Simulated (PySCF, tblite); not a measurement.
# C3H8B2F3N: geometry, infrared bands and NMR shifts

Aim: predict the infrared bands and NMR shifts of C3H8B2F3N (`BN(B)CCC(F)(F)F`).

Programs: tblite 0.8.0 and PySCF 2.14.0, with density-fitted response routines of our own. Each step states its level of theory. These are calculated values for one molecule in the gas phase, unless marked as measured. Atoms count from 0, in the outputs and in this text.

**1. The molecule as given**

17 atoms, charge 0, multiplicity 1; geometry from: force field or distance geometry start.

Bonds of the start (Å): B0–N1 1.51, N1–B2 1.54, N1–C3 1.47, C3–C4 1.51, C4–C5 1.52, C5–F6 1.38, C5–F7 1.38, C5–F8 1.39, B0–H9 1.22, B0–H10 1.19, B2–H11 1.20, B2–H12 1.21, C3–H13 1.11, C3–H14 1.12, C4–H15 1.12, C4–H16 1.11.

**2. Relaxing the molecule with GFN2-xTB**

The job: settings as JSON, then the geometry in Å.

```
{"job": {"kind": "relax", "xc": "GFN2-xTB", "basis": "xTB"}, "charge": 0, "multiplicity": 1}
B     -2.091400     1.143500    -0.688300
N     -1.309200     0.309000     0.304500
B     -1.780800    -1.159300     0.300300
C      0.081200     0.386600    -0.166300
C      1.028700    -0.398900     0.716700
C      2.395700    -0.208800     0.074100
F      3.397900    -0.868200     0.764500
F      2.748000     1.113600    -0.078000
F      2.282100    -0.754500    -1.198900
H     -3.205900     1.489100    -0.348200
H     -1.498200     1.997100    -1.262200
H     -1.928100    -1.620900    -0.793300
H     -2.506900    -1.498500     1.202600
H      0.177900     0.092600    -1.234000
H      0.359600     1.467000    -0.043700
H      0.776100    -1.484700     0.690000
H      1.066400     0.007300     1.750200
```

Command:

```
$ OMP_NUM_THREADS=1 python probes_run.py task.json out
```

One launch serves the whole session: the jobs run in the order shown.

Log:

```text
step      E/eV     max force
  0    -818.56662    3.421
  1    -819.11917    2.397
  2    -819.60832    1.494
  3    -819.71235    0.836
  4    -819.82165    0.607
  5    -819.86252    0.564
  6    -819.91518    0.591
  7    -819.94381    0.625
  8    -819.99713    0.775
  9    -820.06557    1.099
 10    -820.16733    1.150
 11    -820.27436    0.878
 12    -820.36656    0.493
 13    -820.40979    0.518
 14    -820.45350    0.509
 15    -820.48686    0.528
 16    -820.51706    0.459
 17    -820.55171    0.431
 18    -820.58428    0.471
 19    -820.60063    0.583
 20    -820.61965    0.467
 21    -820.63641    0.308
 22    -820.65661    0.215
 23    -820.66990    0.232
 24    -820.67921    0.262
 25    -820.68653    0.263
 26    -820.69516    0.241
 27    -820.70537    0.203
 28    -820.71394    0.175
 29    -820.71911    0.162
 30    -820.72213    0.134
 31    -820.72448    0.111
 32    -820.72705    0.119
 33    -820.72970    0.107
 34    -820.73156    0.082
 35    -820.73328    0.072
 36    -820.73465    0.082
 37    -820.73613    0.086
 38    -820.73793    0.089
 39    -820.74016    0.107
 40    -820.74265    0.130
 41    -820.74523    0.131
 42    -820.74795    0.124
 43    -820.75099    0.118
 44    -820.75432    0.121
 45    -820.75767    0.169
 46    -820.76083    0.149
 47    -820.76361    0.122
 48    -820.76598    0.109
 49    -820.76815    0.129
 50    -820.77048    0.144
 51    -820.77308    0.146
 52    -820.77570    0.138
 53    -820.77798    0.115
 54    -820.78005    0.154
 55    -820.78198    0.115
 56    -820.78417    0.099
 57    -820.78599    0.107
 58    -820.78759    0.117
 59    -820.78935    0.138
 60    -820.79182    0.133
 61    -820.79451    0.166
 62    -820.79678    0.144
 63    -820.79883    0.130
 64    -820.80133    0.101
 65    -820.80317    0.090
 66    -820.80559    0.095
 67    -820.80707    0.085
 68    -820.80822    0.069
 69    -820.80939    0.095
 70    -820.81081    0.086
 71    -820.81212    0.085
 72    -820.81320    0.079
 73    -820.81419    0.092
 74    -820.81528    0.085
 75    -820.81631    0.121
 76    -820.81713    0.063
 77    -820.81769    0.055
 78    -820.81814    0.050
 79    -820.81858    0.050
 80    -820.81907    0.061
 81    -820.81951    0.052
 82    -820.81986    0.037
 83    -820.82010    0.036
 84    -820.82028    0.029
 85    -820.82046    0.033
 86    -820.82070    0.038
 87    -820.82101    0.040
 88    -820.82136    0.043
 89    -820.82165    0.050
 90    -820.82193    0.051
 91    -820.82230    0.057
 92    -820.82286    0.064
 93    -820.82354    0.054
 94    -820.82424    0.060
 95    -820.82486    0.062
 96    -820.82545    0.058
 97    -820.82592    0.050
 98    -820.82623    0.037
 99    -820.82639    0.028
100    -820.82653    0.029
101    -820.82672    0.031
102    -820.82687    0.030
103    -820.82704    0.029
104    -820.82716    0.031
105    -820.82732    0.034
106    -820.82750    0.033
107    -820.82771    0.041
108    -820.82797    0.050
109    -820.82832    0.051
110    -820.82877    0.045
111    -820.82921    0.060
112    -820.82932    0.068
113    -820.82973    0.039
114    -820.82992    0.039
115    -820.83037    0.037
116    -820.83058    0.037
117    -820.83078    0.029
118    -820.83087    0.026
119    -820.83096    0.020
120    -820.83103    0.019
121    -820.83109    0.017
122    -820.83113    0.016
123    -820.83117    0.014
124    -820.83121    0.015
125    -820.83125    0.017
126    -820.83129    0.018
127    -820.83133    0.022
128    -820.83138    0.022
129    -820.83144    0.018
130    -820.83152    0.020
131    -820.83159    0.022
132    -820.83167    0.025
133    -820.83176    0.016
134    -820.83186    0.027
135    -820.83197    0.026
136    -820.83209    0.026
137    -820.83221    0.024
138    -820.83228    0.026
139    -820.83233    0.016
140    -820.83236    0.012
141    -820.83238    0.009
```

Along the way: (not every step is listed)

```
step  energy from step 0 (eV)  largest force (eV/Å)
   0                   0.0000                3.4212
   1                  -0.5526                2.3969
   2                  -1.0417                1.4937
   3                  -1.1457                0.8361
   4                  -1.2550                0.6066
   5                  -1.2959                0.5639
   6                  -1.3486                0.5906
   7                  -1.3772                0.6251
   8                  -1.4305                0.7751
  20                  -2.0530                0.4672
  32                  -2.1604                0.1185
  44                  -2.1877                0.1206
  56                  -2.2176                0.0994
  68                  -2.2416                0.0686
  80                  -2.2525                0.0615
  92                  -2.2562                0.0637
 104                  -2.2605                0.0305
 116                  -2.2640                0.0374
 128                  -2.2648                0.0218
 136                  -2.2655                0.0260
 137                  -2.2656                0.0244
 138                  -2.2657                0.0258
 139                  -2.2657                0.0160
 140                  -2.2657                0.0122
 141                  -2.2658                0.0094
```

Distances of close pairs at the start and the end, largest changes first:

```
  bond  before (Å)  after (Å)  change (Å)
 N1–B2       1.542      1.413      -0.129
 B0–N1       1.515      1.414      -0.101
 B0–H9       1.215      1.166      -0.049
 C5–F8       1.390      1.342      -0.048
 C5–F6       1.384      1.342      -0.042
B2–H12       1.207      1.166      -0.041
 C5–F7       1.377      1.341      -0.036
C3–H14       1.122      1.094      -0.029
```

The end geometry stands in the next job.

**3. Infrared spectrum with GFN2-xTB**

The job: settings as JSON, then the geometry in Å.

```
{"job": {"kind": "ir", "xc": "GFN2-xTB", "basis": "xTB"}, "charge": 0, "multiplicity": 1}
B     -1.913310     1.317997     0.215003
N     -1.350910     0.097134    -0.222749
B     -2.058792    -1.126208    -0.231631
C      0.046914     0.094687    -0.645010
C      0.969274    -0.144022     0.558941
C      2.425426    -0.128121     0.145214
F      3.246031    -0.331695     1.187627
F      2.792312     1.039880    -0.403092
F      2.715705    -1.077042    -0.757584
H     -3.023339     1.341441     0.570899
H     -1.256361     2.287973     0.211293
H     -1.519348    -2.102172    -0.591261
H     -3.171546    -1.143295     0.116295
H      0.210946    -0.694826    -1.383116
H      0.299081     1.056292    -1.100514
H      0.757493    -1.114007     1.012995
H      0.823426     0.638013     1.306780
```

Log:

```text
mode    cm-1     km/mol
  1      34.4      0.17
  2      51.5      2.51
  3      90.2      1.04
  4     124.3      4.13
  5     199.3      0.67
  6     271.9      1.03
  7     329.9      0.99
  8     339.7      3.65
  9     389.7      0.21
 10     426.9      7.28
 11     442.6      0.76
 12     470.0     15.87
 13     479.1      7.46
 14     517.3      1.30
 15     601.9     29.39
 16     799.6      0.55
 17     828.4     15.22
 18     854.9    278.95
 19     859.1      0.23
 20     881.6      8.92
 21     897.0      7.90
 22     936.3     24.14
 23     969.0    117.69
 24    1054.3    116.39
 25    1071.3    186.53
 26    1095.7     26.24
 27    1159.1     88.20
 28    1181.6     94.66
 29    1188.5    109.41
 30    1189.9    101.17
 31    1255.4     10.53
 32    1272.7     60.54
 33    1292.6     99.83
 34    1347.8     11.26
 35    1380.0    312.66
 36    1443.3      6.58
 37    1475.4      2.69
 38    2622.6    243.15
 39    2626.8     12.23
 40    2685.5      1.08
 41    2695.5    259.35
 42    2962.8     11.68
 43    2973.0     20.03
 44    2997.8     10.02
 45    2999.9      8.32
```

The strongest bands and the atoms that carry them (share of the mass-weighted mode):

```
cm⁻¹  km/mol                                  atoms
 855   278.9  H9 18 %, H10 18 %, H12 16 %, H11 16 %
 969   117.7   C5 23 %, H15 16 %, H16 16 %, F7 11 %
1054   116.4     C5 35 %, C3 21 %, C4 20 %, F6 14 %
1071   186.5              C5 34 %, C3 22 %, C4 18 %
1188   109.4                       C5 40 %, N1 10 %
1380   312.7              N1 50 %, B2 17 %, B0 16 %
2623   243.2                     H11 60 %, H10 26 %
2696   259.4                      H9 46 %, H12 39 %
```

**4. NMR shieldings: PBE0/pcSseg-1**

Settings changed since step 3:

```diff
@@ -1,2 +1,2 @@
-{"job": {"kind": "ir", "xc": "GFN2-xTB", "basis": "xTB"}, "charge": 0, "multiplicity": 1}
+{"job": {"kind": "nmr", "xc": "PBE0", "basis": "pcSseg-1"}, "charge": 0, "multiplicity": 1}
 B     -1.913310     1.317997     0.215003
```

With the program's defaults for keys left out, this is: GIAO PBE0/pcSseg-1 NMR shielding, non-relativistic, gas phase.

Log:

```text
coarse grid: 14712 points
cycle   1  E = -522.3580032226  dE =  1.116e+00  |g| = 8.779e-01  |ddm| = 3.453e+00
cycle   2  E = -522.2425681857  dE =  1.154e-01  |g| = 1.276e+00  |ddm| = 1.052e+00
cycle   3  E = -522.4909096207  dE = -2.483e-01  |g| = 6.239e-02  |ddm| = 6.224e-01
cycle   4  E = -522.4914878758  dE = -5.783e-04  |g| = 3.582e-02  |ddm| = 6.300e-02
cycle   5  E = -522.4917509476  dE = -2.631e-04  |g| = 8.310e-03  |ddm| = 2.613e-02
cycle   6  E = -522.4917639163  dE = -1.297e-05  |g| = 2.878e-03  |ddm| = 7.347e-03
cycle   7  E = -522.4917656453  dE = -1.729e-06  |g| = 5.474e-04  |ddm| = 2.306e-03
final grid: 144824 points
cycle   8  E = -522.5600667705  dE = -6.624e-05  |g| = 8.959e-03  |ddm| = 3.331e-02
cycle   9  E = -522.5600540224  dE =  1.275e-05  |g| = 1.227e-02  |ddm| = 1.600e-02
cycle  10  E = -522.5600854390  dE = -3.142e-05  |g| = 1.188e-03  |ddm| = 8.509e-03
cycle  11  E = -522.5600857253  dE = -2.863e-07  |g| = 3.296e-04  |ddm| = 8.908e-04
cycle  12  E = -522.5600857445  dE = -1.914e-08  |g| = 1.246e-04  |ddm| = 2.785e-04
cycle  13  E = -522.5600857474  dE = -2.927e-09  |g| = 2.652e-05  |ddm| = 1.042e-04
cycle  14  E = -522.5600857475  dE = -1.271e-10  |g| = 7.046e-06  |ddm| = 1.987e-05
converged SCF energy = -522.5600857475

GIAO shielding tensors (ppm)
atom      isotropic    diamagn.    paramagn.     s11        s22        s33       span
  0 B       44.519     196.961    -152.441      1.604     26.341    105.614    104.010
  1 N       53.336     323.033    -269.697   -115.024     23.225    251.805    366.829
  2 B       44.620     196.806    -152.186      2.029     26.682    105.149    103.120
  3 C      129.732     248.377    -118.644    102.961    117.078    169.158     66.198
  4 C      141.257     252.589    -111.332    117.605    133.231    172.935     55.330
  5 C       52.576     244.366    -191.790     50.310     50.615     56.804      6.494
  6 F      250.068     469.906    -219.837    160.121    247.094    342.990    182.870
  7 F      260.430     473.962    -213.531    167.823    267.300    346.167    178.344
  8 F      260.238     473.905    -213.667    167.639    267.025    346.049    178.410
  9 H       26.097      30.718      -4.621     24.619     26.348     27.324      2.705
 10 H       26.000      31.116      -5.116     22.164     26.319     29.516      7.352
 11 H       26.011      31.050      -5.039     22.250     26.346     29.437      7.187
 12 H       26.114      30.676      -4.562     24.622     26.347     27.373      2.751
 13 H       27.760      32.153      -4.393     23.655     28.988     30.636      6.981
 14 H       27.746      32.139      -4.393     23.662     29.014     30.561      6.899
 15 H       29.372      31.812      -2.440     26.095     29.438     32.582      6.487
 16 H       29.396      31.878      -2.482     26.091     29.475     32.621      6.531
```

It took 56 s on 1 thread of Arm Neoverse N1, shared host; peak memory 0.84 GiB.

The references, computed at this level on geometries of the same kind, shield at (ppm): ¹H TMS 31.72, ¹³C TMS 186.9, ¹⁹F CFCl3 170.9, ¹⁵N NH3 267.7, ¹¹B BF3·OEt2 100.1. Their shielding less the atom's gives the shift. The references are single molecules in the gas phase, so shifts against H2O, NH3, PH3, H3PO4 or CFCl3 are not on the usual liquid scales and can be off by tens of ppm. Atoms listed in one row are averaged.

```
            atoms                         environment  σ (ppm)  δ (ppm)  δ scaled to CDCl3
               C5                          CF3 carbon     52.6    134.3              129.2
               C3                 sp3 CH2 bonded to N    129.7     57.2               53.9
               C4                             sp3 CH2    141.3     45.7               42.7
H9, H10, H11, H12     hydrogen on a boron bonded to N    26.06     5.66                  –
         H13, H14  hydrogen on an sp3 CH2 bonded to N    27.75     3.96               3.84
         H15, H16              hydrogen on an sp3 CH2    29.38     2.33               2.30
           B0, B2              boron bonded to N, 2 H     44.6     55.5                  –
               N1           nitrogen bonded to C, 2 B     53.3    214.4                  –
       F6, F7, F8             fluorine of a CF3 group    256.9    -86.0                  –
```

The scaled column applies a straight-line fit of computed shieldings to shifts measured in CDCl3, and one for carbons that bear F (root-mean-square error 0.16 ppm for H, 1.9 ppm for C).

The run also stored atomic charges by several schemes (e):

| atoms | Mulliken | IAO | Hirshfeld | ESP fit |
| --- | --- | --- | --- | --- |
| B0, B2 | 0.16 | 0.05 | 0.15 | 0.13 |
| N1 | -0.62 | -0.27 | -0.13 | 0.02 |
| C3 | 0.00 | -0.14 | -0.02 | -0.17 |
| C4 | -0.31 | -0.31 | -0.09 | -0.34 |
| C5 | 0.78 | 0.81 | 0.26 | 0.59 |
| F6, F7, F8 | -0.27 | -0.29 | -0.09 | -0.20 |

Mayer bond orders: B0–N1 1.18, N1–B2 1.18, N1–C3 0.90, C3–C4 1.00, C4–C5 1.04, C5–F6 1.00, C5–F7 0.99, C5–F8 0.99.

**5. Outcome**

| quantity | value |
| --- | --- |
| strongest single infrared mode (GFN2-xTB) | 1380 cm⁻¹, 313 km/mol |
| zero-point energy (GFN2-xTB) | 74.0 kcal/mol |
| ¹³C shifts against TMS (PBE0/pcSseg-1) | 134.3, 57.2, 45.7 ppm |
| ¹H shifts against TMS (PBE0/pcSseg-1, means over atoms taken as alike) | 5.66, 3.96, 2.33 ppm |
| ¹¹B shifts against BF3·OEt2 (PBE0/pcSseg-1, means over atoms taken as alike) | 55.5 ppm |
| ¹⁵N shifts against NH3 (PBE0/pcSseg-1) | 214.4 ppm |
| ¹⁹F shifts against CFCl3 (PBE0/pcSseg-1, means over atoms taken as alike) | -86.0 ppm |

What this shows: Relaxing lowered the energy by 2.266 eV in 141 steps; the close pair that moved most is N1–B2, from 1.542 to 1.413 Å. No mode is imaginary among the 45: a minimum at this level. The strongest single mode, at 1380 cm⁻¹, has its largest shares on N1, B2 and B0 (the list is cut at 3 atoms). Unscaled tight-binding wavenumbers are off by several per cent, some by more. Its intensities can rank the bands wrongly. At PBE0/pcSseg-1: Shielding is most anisotropic at N1 (span 367 ppm, paramagnetic term -270 ppm).
